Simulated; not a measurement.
**One shape, several levels: C2H4BrCl (1-bromo-1-chloroethane)**

Wanted: a comparison of 6 runs (HF/STO-3G, SVWN5/3-21G, B3LYP/6-31G*, MP2/aug-cc-pVDZ, FIC-NEVPT4(SD)(2,2)/ANO-RCC-MB) of C2H4BrCl (1-bromo-1-chloroethane). 

The calculation is run with an electronic-structure code.

5 further runs of the same task are left out: 3 for a known fault of the program, 2 set aside as unsound or not needed.

### Step 1. The structure to begin with

C2H4BrCl: 8 atoms, total charge 0, spin state singlet. SMILES: `CC(Cl)Br`. Geometry: relaxed at PBE0-D4/def2-TZVP.

Bond lengths: C1–C2 1.503 Å, C2–Cl3 1.770 Å, C2–Br4 1.948 Å, C1–H5 1.090 Å, C1–H6 1.091 Å, C1–H7 1.092 Å, C2–H8 1.086 Å. Some angles: C1–C2–Cl3 111.2°, C1–C2–Br4 110.6°, Cl3–C2–Br4 110.6°, C1–C2–H8 112.9°, Cl3–C2–H8 106.6°, Br4–C2–H8 104.7°, C2–C1–H5 110.7°, C2–C1–H6 109.8°, C2–C1–H7 109.4°, H5–C1–H6 109.0°.

### Step 2. Energy and gradient at HF/STO-3G (run 1)

Input file molecule.yaml:

```yaml
crystal:
  periodic: [false, false, false]
  atoms:
    - {symbol: C, position_ang: [0.165300, 0.812500, 0.022800]}
    - {symbol: C, position_ang: [-0.091600, -0.665200, 0.116100]}
    - {symbol: Cl, position_ang: [1.308100, -1.595600, -0.439400]}
    - {symbol: Br, position_ang: [-1.682700, -1.150500, -0.897800]}
    - {symbol: H, position_ang: [0.352400, 1.105700, -1.010200]}
    - {symbol: H, position_ang: [-0.699500, 1.363100, 0.396600]}
    - {symbol: H, position_ang: [1.039500, 1.067300, 0.626000]}
    - {symbol: H, position_ang: [-0.299600, -0.994300, 1.130100]}
basis:
  gaussian: {orbitals: STO-3G}
hamiltonian: {xc: hf}
accuracy: high
output: {forces: true, orbitals: {seedname: orbitals}}
```

On the command line:

```console
$ dft run molecule.yaml --threads 1 --pin off --max-ram 2610MiB --events-out events.jsonl --progress --plain --runs-dir runs
```

What it wrote:

```text
Warning: RAYON_NUM_THREADS=1 ignored (pool sized by the plan → 1); use --threads N
Functional definition: HF
  name "HF"
  exchange = exact_x
  correlation = 0
712 factors; integrals over basis functions are off by at most 4.6e-9 eV
mean field evaluation 1: about -83709.0924 eV, gradient 2.9e1 eV
mean field evaluation 2: about -83709.2953 eV, gradient 2.9e1 eV
mean field evaluation 4: about -83712.7288 eV, gradient 1.6e0 eV
mean field evaluation 8: about -83712.7423 eV, gradient 2.7e-4 eV
mean field -83712.74233471 eV, -3076.3865382657 hartree, gradient 2.0e-8 eV, S^2 0.000000; 0 other end points of the search recorded, 0 dependent functions left out
the calculation of the forces begins
reference -83712.74233471 eV, -3076.3865382657 hartree; 34, 34 occupied and 7, 7 virtual orbitals, 712 factors
Total energy: -83712.74233471 eV, -3076.3865382657 hartree
Atom 0 at     0.165300     0.812500     0.022800 Å, force     0.474697     1.654264     0.145539 eV/Å
Atom 1 at    -0.091600    -0.665200     0.116100 Å, force    -2.433830    -1.072031    -0.289494 eV/Å
Atom 2 at     1.308100    -1.595600    -0.439400 Å, force     1.502701    -0.853631    -0.465800 eV/Å
Atom 3 at    -1.682700    -1.150500    -0.897800 Å, force     0.333597     0.142747     0.207616 eV/Å
Atom 4 at     0.352400     1.105700    -1.010200 Å, force    -0.027685    -0.021912     0.198483 eV/Å
Atom 5 at    -0.699500     1.363100     0.396600 Å, force     0.200215    -0.080781    -0.061739 eV/Å
Atom 6 at     1.039500     1.067300     0.626000 Å, force    -0.210671     0.064425    -0.149093 eV/Å
Atom 7 at    -0.299600    -0.994300     1.130100 Å, force     0.160974     0.166919     0.414488 eV/Å
Dipole moment:    -0.099996     0.368990     0.294164 e Å
```

Wall time 1.4 s (1 thread of Arm Neoverse V1, shared host); peak memory 0.29 GiB.

### Step 3. Energy and forces at SVWN5/3-21G (run 2)

molecule.yaml, as its differences from that of step 2:

```diff
@@ -12,5 +12,9 @@
 basis:
-  gaussian: {orbitals: STO-3G}
-hamiltonian: {xc: hf}
+  gaussian:
+    orbitals: 3-21G-spherical.json
+hamiltonian:
+  xc: {name: SVWN5}
 accuracy: high
-output: {forces: true, orbitals: {seedname: orbitals}}
+output:
+  forces: true
+  orbitals: {seedname: orbitals}
```

The basis set 3-21G is read from a file made from the Basis Set Exchange's data (not shown).

On the command line:

```console
$ dft run molecule.yaml --threads 1 --pin off --max-ram 2610MiB --events-out events.jsonl --progress --plain --runs-dir runs
```

What it wrote:

```text
Warning: RAYON_NUM_THREADS=1 ignored (pool sized by the plan → 1); use --threads N
Functional definition: SVWN5
  name "SVWN5"
  exchange = slater_x
  correlation = vwn5_c
1276 factors; integrals over basis functions are off by at most 9.2e-9 eV
mean field evaluation 1: about -84138.5441 eV, gradient 4.2e1 eV
mean field evaluation 2: about -84134.1128 eV, gradient 5.6e1 eV
mean field evaluation 4: about -84142.4565 eV, gradient 3.2e0 eV
mean field evaluation 8: about -84142.4426 eV, gradient 8.3e-2 eV
mean field evaluation 16: about -84142.4426 eV, gradient 2.1e-5 eV
mean field -84142.44257585 eV, -3092.1777308664 hartree, gradient 5.9e-8 eV, S^2 0.000000; 0 other end points of the search recorded, 0 dependent functions left out
the calculation of the forces begins
reference -84142.44257811 eV, -3092.1777309496 hartree; 34, 34 occupied and 27, 27 virtual orbitals, 1276 factors
Total energy: -84142.44257811 eV, -3092.1777309496 hartree
Atom 0 at     0.165300     0.812500     0.022800 Å, force    -0.036904    -0.567392     0.077942 eV/Å
Atom 1 at    -0.091600    -0.665200     0.116100 Å, force    -1.126698     1.065461     0.351372 eV/Å
Atom 2 at     1.308100    -1.595600    -0.439400 Å, force     1.512212    -0.837850    -0.566894 eV/Å
Atom 3 at    -1.682700    -1.150500    -0.897800 Å, force    -0.385202    -0.025671    -0.255780 eV/Å
Atom 4 at     0.352400     1.105700    -1.010200 Å, force     0.066162     0.077135    -0.467618 eV/Å
Atom 5 at    -0.699500     1.363100     0.396600 Å, force    -0.369661     0.219122     0.148283 eV/Å
Atom 6 at     1.039500     1.067300     0.626000 Å, force     0.380091     0.116126     0.255020 eV/Å
Atom 7 at    -0.299600    -0.994300     1.130100 Å, force    -0.040000    -0.046930     0.457674 eV/Å
Dipole moment:    -0.047510     0.356197     0.287103 e Å
```

It took 3.9 s on 1 thread of Arm Neoverse V1, shared host; peak memory 0.29 GiB.

Runs 3 to 5 aren't shown in full; the table further down has their settings and results.

### Step 4. The energy at FIC-NEVPT4(SD)(2,2)/ANO-RCC-MB (density fitting with def2-universal-jkfit) (run 6)

Input file run.yaml:

```yaml
crystal:
  periodic: [false, false, false]
  atoms:
    - {symbol: C, position_ang: [0.165300, 0.812500, 0.022800]}
    - {symbol: C, position_ang: [-0.091600, -0.665200, 0.116100]}
    - {symbol: Cl, position_ang: [1.308100, -1.595600, -0.439400]}
    - {symbol: Br, position_ang: [-1.682700, -1.150500, -0.897800]}
    - {symbol: H, position_ang: [0.352400, 1.105700, -1.010200]}
    - {symbol: H, position_ang: [-0.699500, 1.363100, 0.396600]}
    - {symbol: H, position_ang: [1.039500, 1.067300, 0.626000]}
    - {symbol: H, position_ang: [-0.299600, -0.994300, 1.130100]}
basis:
  gaussian: {orbitals: ANO-RCC-MB.json, fitting: {mean_field: def2-universal-jkfit}}
hamiltonian: {pseudopotentials: {relativity: none}}
correlation:
  method: fic_nevpt4_sd
  active_space: {window: {electrons: 2, orbitals: 2}}
  frozen_orbitals: {Br: 9, C: 1, Cl: 5, H: 0}
accuracy: high
output: {orbitals: {seedname: orbitals}}
```

The basis set ANO-RCC-MB is read from a file made from the Basis Set Exchange's data (not shown).

On the command line:

```console
$ dft run run.yaml --threads 1 --pin off --max-ram 2610MiB --events-out events.jsonl --progress --plain --runs-dir runs
```

What it wrote:

```text
Warning: RAYON_NUM_THREADS=1 ignored (pool sized by the plan → 1); use --threads N
[... 4 set-up lines as earlier in the session ...]
616 factors; integrals over basis functions are off by at most 1.1e-2 eV
mean field evaluation 1: about -84010.5422 eV, gradient 2.6e1 eV
mean field evaluation 2: about -84012.9824 eV, gradient 1.3e1 eV
mean field evaluation 4: about -84013.5024 eV, gradient 1.8e-1 eV
mean field -84013.50305812 eV, -3087.4392909882 hartree, gradient 1.6e-8 eV, S^2 0.000000; 0 other end points of the search recorded, 0 dependent functions left out
reference -84013.50305812 eV, -3087.4392909882 hartree; 34, 34 occupied and 7, 7 virtual orbitals, 616 factors
state -84014.03928835 eV, -3087.4589970855 hartree
state -84014.03928835 eV, -3087.4589970855 hartree; corrected -84017.70065841 eV, -3087.5935499538 hartree
WARN: the results are in doubt because the basis set is contracted for relativity, which is off
Total energy: -84017.70065841 eV, -3087.5935499538 hartree
In doubt: the basis set is contracted for relativity, which is off
```

It took 2.1 s on 1 thread of Arm Neoverse V1, shared host; peak memory 0.29 GiB.

### Step 5. Overview of the runs

```
run                                                                       level  Cartesian functions  frozen core orbitals   energy (Eh)  dipole moment (D)  HOMO energy (eV)  LUMO energy (eV)  wall time
  1                                                                   HF/STO-3G                   no                     –  -3076.386538               2.32             -8.88              8.25      1.4 s
  2                                                                 SVWN5/3-21G                   no                     –  -3092.177731               2.21             -6.58             -1.32      3.9 s
  3                                          B3LYP/6-31G* (spherical functions)                   no                     –  -3112.687483               2.14             -7.81             -0.72       14 s
  4                                          B3LYP/6-31G* (Cartesian functions)                  yes                     –  -3112.700808               2.14             -7.81             -0.72       14 s
  5                                                             MP2/aug-cc-pVDZ                   no                    16  -3110.557004               2.00            -11.19              0.95       43 s
  6  FIC-NEVPT4(SD)(2,2)/ANO-RCC-MB (density fitting with def2-universal-jkfit)                   no             see input  -3087.593550                  –                 –                 –      2.1 s
```

### Step 6. Summary of results

| quantity | value |
| --- | --- |
| run 6: total energy | -3087.59355 Eh |

What this shows: Over runs 1, 2, 3, 4, 5 the dipole moment (its size) runs from 2.00 D (MP2/aug-cc-pVDZ) to 2.32 D (HF/STO-3G). The two ends differ in method and basis. Over runs 1, 2, 3, 4 the HOMO–LUMO gap runs from 5.26 eV (SVWN5/3-21G) to 17.13 eV (HF/STO-3G). Totals of different functionals can't be ranked against each other. In runs 1, 6 the basis is minimal, so the values are rough. In run 6 relativity is left out where basis or elements ask for it. All runs together took 79 s, the longest 43 s.
